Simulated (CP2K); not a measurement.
# PM3 run of C2H8NSSi (SMILES C[C](S)[SiH2]N)

Aim: the vertical ionisation energy of C2H8NSSi at PM3, from 2 runs. 

The calculation is run with CP2K 2026.2.

1 further run of the same task is left out (set aside as unsound or not needed).

### 1 The molecule

The species is C2H8NSSi (13 atoms), meant as a doublet with charge 0. SMILES: `C[C](S)[SiH2]N`. The shape is that of a GFN2-xTB optimisation. This is one conformer, not always the lowest.

Bond lengths: C1–C2 1.487 Å, C2–S3 1.745 Å, C2–Si4 1.869 Å, Si4–N5 1.724 Å, C1–H6 1.094 Å, C1–H7 1.088 Å, C1–H8 1.095 Å, S3–H9 1.339 Å, Si4–H10 1.468 Å, Si4–H11 1.464 Å, N5–H12 1.008 Å, N5–H13 1.008 Å. Some angles: C1–C2–S3 116.6°, C1–C2–Si4 123.8°, S3–C2–Si4 118.6°, C2–Si4–N5 115.1°, C2–C1–H6 111.7°, C2–C1–H7 109.7°, C2–C1–H8 111.5°, C2–S3–H9 97.4°, C2–Si4–H10 112.0°, C2–Si4–H11 106.3°.

### 2 Energy and forces at PM3

Input file molecule.xyz:

```xyz
13

C     -1.363570    -1.123150     0.705990
C     -0.204930    -0.217610     0.486080
S      0.681370     0.276990     1.906100
Si     0.520330     0.154260    -1.195560
N      1.418330     1.622570    -1.295150
H     -2.054970    -0.721000     1.452690
H     -1.902350    -1.261870    -0.228450
H     -1.041440    -2.108700     1.058830
H     -0.186040    -0.178930     2.818070
H      1.482390    -0.871660    -1.617820
H     -0.613720     0.286750    -2.112030
H      0.938160     2.490920    -1.119280
H      2.326430     1.651450    -0.859460
```

Input file qs.inp:

```
&FORCE_EVAL
  METHOD QUICKSTEP
  &DFT
    CHARGE 0
    MULTIPLICITY 2
    SPIN_POLARIZED T
    &QS
      METHOD PM3
      EPS_DEFAULT 1.0E-10
      &SE
        &COULOMB
          CUTOFF [angstrom] 50
          RC_RANGE [angstrom] 0
        &END
        &EXCHANGE
          CUTOFF [angstrom] 50
          RC_RANGE [angstrom] 0
        &END
      &END
    &END
    &POISSON
      PERIODIC NONE
      POISSON_SOLVER ANALYTIC
    &END
    &SCF
      SCF_GUESS ATOMIC
      EPS_SCF 1.0E-07
      MAX_SCF 30
      &OT ON
        MINIMIZER DIIS
        PRECONDITIONER FULL_ALL
      &END
      &OUTER_SCF
        EPS_SCF 1.0E-07
        MAX_SCF 5
      &END
    &END
    ! extra output
    &PRINT
      &MOMENTS
        PERIODIC F
        REFERENCE COM
        MAX_MOMENT 1
      &END
      &MO_CUBES
        NLUMO 1
        NHOMO -1
        WRITE_CUBE F
      &END
      &HIRSHFELD OFF
      &END
    &END
  &END
  ! structure
  &SUBSYS
    ! box in angstrom
    &CELL
      ABC [angstrom] 14.4 14.6 14.9
      PERIODIC NONE
    &END
    &TOPOLOGY
      COORD_FILE_NAME molecule.xyz
      COORD_FILE_FORMAT XYZ
      &CENTER_COORDINATES
      &END
    &END
  &END
  ! extra output
  &PRINT
    &FORCES ON
    &END
  &END
&END
&GLOBAL
  PROJECT_NAME qs
  RUN_TYPE ENERGY_FORCE
  PRINT_LEVEL MEDIUM
&END
```

Launch:

```
$ OMP_NUM_THREADS=1 cp2k.psmp qs.inp > qs.out
```

The program printed, shortened:

```text
CP2K| version string:                                       CP2K version 2026.2
[...]
 GLOBAL| Method name                                                        CP2K
[...]
 GLOBAL| Run type                                                   ENERGY_FORCE
[...]
                             - Atoms:                                         13
[...]
                             - Spherical basis functions:                     28
[...]
 Number of electrons:                                                         16
[...]
     1 OT DIIS     0.15E+00    0.0     0.18009474       -23.0975216852 -2.31E+01
[...]
    17 OT DIIS     0.15E+00    0.0     0.00000007       -28.7172220295 -1.17E-11
  *** SCF run converged in    17 steps ***
  Core-core repulsion energy [eV]:                           2058.61837607719553
  Core Hamiltonian energy [eV]:                             -1164.69140823150110
  Two-electron integral energy [eV]:                        -3350.72463957016862
  Electronic energy [eV]:                                   -2840.05372801658541
  Total energy [eV]:                                         -781.43535193938965
  Atomic reference energy [eV]:                               781.27771898354297
  Heat of formation [kcal/mol]:                                -3.63510260619645
[...]
 SE_DIPOLE| Moment [Debye]          1.07413525       0.55375804      -0.56490609
 SE_DIPOLE| Derivative [a.u.]       0.00000000       0.00000000       0.00000000
 *** WARNING in qs_scf_post_se.F:140 :: Printing of MO cube files not ***
 *** implemented for Semi-Empirical method.                           ***
 ENERGY| Total FORCE_EVAL ( QS ) energy [hartree]            -28.717222029526944
 FORCES| Atomic forces [hartree/bohr]
 FORCES|   Atom     x               y               z               |f|
 FORCES|      1  1.51980568E-02  1.34230489E-02 -1.04593623E-02   2.28157277E-02
 FORCES|      2  7.07951598E-03 -1.03640312E-02  1.31791285E-02   1.81995087E-02
 FORCES|      3 -1.28008219E-02 -3.83557204E-03 -1.66149493E-02   2.13220354E-02
 FORCES|      4 -1.98515329E-02 -1.83543888E-02  2.53024922E-02   3.70294891E-02
 FORCES|      5  2.25087280E-02  4.16407921E-02  8.15014017E-04   4.73419755E-02
 FORCES|      6 -3.57310412E-03  1.74124102E-03  1.23077561E-03   4.16098569E-03
 FORCES|      7 -5.02926544E-03 -1.43600056E-03 -5.04874145E-03   7.26948407E-03
 FORCES|      8  1.62688930E-03 -3.03040657E-03  2.22472205E-04   3.44668343E-03
 FORCES|      9  6.36096131E-03  3.44135859E-03  1.85238722E-03   7.46566247E-03
 FORCES|     10  1.28448142E-03 -1.25116614E-02 -1.35610075E-03   1.26503191E-02
 FORCES|     11 -8.68774543E-03 -3.16540984E-03 -7.05910508E-03   1.16330437E-02
 FORCES|     12  3.64462656E-03 -7.26695175E-03 -1.72350646E-04   8.13151863E-03
 FORCES|     13 -7.76078951E-03 -2.82018476E-04 -1.89166030E-03   7.99298235E-03
[...]
```

Wall time 1 s (1 thread of Arm Neoverse V1, shared host).

### 3 The singlet cation

molecule.xyz is that of step 2.

Input file molecule.inp:

```
&GLOBAL
 PROJECT molecule
 RUN_TYPE ENERGY_FORCE
 PRINT_LEVEL MEDIUM
&END GLOBAL
&FORCE_EVAL
 METHOD QUICKSTEP
 &DFT
  CHARGE 1
  &QS
   METHOD PM3
   EPS_DEFAULT 1.0E-10
   &SE
    &COULOMB
     CUTOFF [angstrom] 50
     RC_RANGE [angstrom] 0
    &END COULOMB
    &EXCHANGE
     CUTOFF [angstrom] 50
     RC_RANGE [angstrom] 0
    &END EXCHANGE
   &END SE
  &END QS
  ! isolated system
  &POISSON
   PERIODIC NONE
   POISSON_SOLVER ANALYTIC
  &END POISSON
  ! SCF settings
  &SCF
   SCF_GUESS ATOMIC
   EPS_SCF 1.0E-07
   MAX_SCF 100
   ADDED_MOS 2
   &DIAGONALIZATION
    ALGORITHM STANDARD
   &END DIAGONALIZATION
   &MIXING
    METHOD DIRECT_P_MIXING
    ALPHA 0.4
   &END MIXING
  &END SCF
  ! extra output
  &PRINT
   &MOMENTS
    PERIODIC F
    REFERENCE COM
    MAX_MOMENT 1
   &END MOMENTS
   &MO ON
    ENERGIES T
    OCCUPATION_NUMBERS T
    NDIGITS 6
    &EACH
     QS_SCF 0
    &END EACH
    ADD_LAST NUMERIC
   &END MO
   &HIRSHFELD OFF
   &END HIRSHFELD
  &END PRINT
 &END DFT
 ! atoms, cell and kinds
 &SUBSYS
  &CELL
   ABC 14.4 14.6 14.9
   PERIODIC NONE
  &END CELL
  &TOPOLOGY
   COORD_FILE_NAME molecule.xyz
   COORD_FILE_FORMAT XYZ
   &CENTER_COORDINATES
   &END CENTER_COORDINATES
  &END TOPOLOGY
 &END SUBSYS
 ! extra output
 &PRINT
  &FORCES ON
  &END FORCES
 &END PRINT
&END FORCE_EVAL
```

Launch:

```
$ OMP_NUM_THREADS=1 cp2k.psmp -i molecule.inp > molecule.out 2>&1
```

The program printed, shortened:

```text
CP2K| version string:                                       CP2K version 2026.2
[...]
 GLOBAL| Method name                                                        CP2K
[...]
 GLOBAL| Run type                                                   ENERGY_FORCE
[...]
                             - Atoms:                                         13
[...]
                             - Spherical basis functions:                     28
[...]
 Number of electrons:                                                         30
[...]
     1 P_Mix/Diag. 0.40E+00    0.0     0.75685378       -21.1459664836 -2.11E+01
[...]
    25 DIIS/Diag.  0.62E-07    0.0     0.00000003       -28.4239487587 -7.11E-15
  *** SCF run converged in    25 steps ***
  Core-core repulsion energy [eV]:                           2058.61837607719553
  Core Hamiltonian energy [eV]:                             -1135.67145847529810
  Two-electron integral energy [eV]:                        -3392.80379599022626
  Electronic energy [eV]:                                   -2832.07335647041100
  Total energy [eV]:                                         -773.45498039321546
  Atomic reference energy [eV]:                               781.27771898354297
  Heat of formation [kcal/mol]:                               180.39665173148256
[...]
 SE_DIPOLE| Moment [Debye]          1.91456273       1.40502907      -3.04087446
 SE_DIPOLE| Derivative [a.u.]       0.00000000       0.00000000       0.00000000
 ENERGY| Total FORCE_EVAL ( QS ) energy [hartree]            -28.423948758742021
[...]
```

Wall time 0.28 s (1 thread of Arm Neoverse V1, shared host).

### 4 What came out

At PM3:

| quantity | value |
| --- | --- |
| doublet C2H8NSSi: total energy | -28.71722 Eh |
| doublet C2H8NSSi: dipole moment | 1.33 D |
| doublet C2H8NSSi: heat of formation at this unrelaxed shape | -3.6 kcal/mol |
| doublet C2H8NSSi: largest force on an atom | 2.434 eV/Å |
| singlet cation: total energy | -28.42395 Eh |
| singlet cation: HOMO energy | -13.33 eV |
| singlet cation: LUMO energy | -7.29 eV |
| singlet cation: HOMO–LUMO gap | 6.04 eV |
| singlet cation: heat of formation at this unrelaxed shape | 180.4 kcal/mol |
| singlet cation: largest force on an atom | 3.167 eV/Å |
| vertical ionisation energy (to the singlet cation) | 7.980 eV |

Removing an electron at fixed nuclei costs 7.98 eV (184 kcal/mol). The largest force (doublet C2H8NSSi) is 2.43 eV/Å: the shape isn't a stationary point for this species at this level. Only the singlet of the ionised species was computed; a triplet could lie lower.
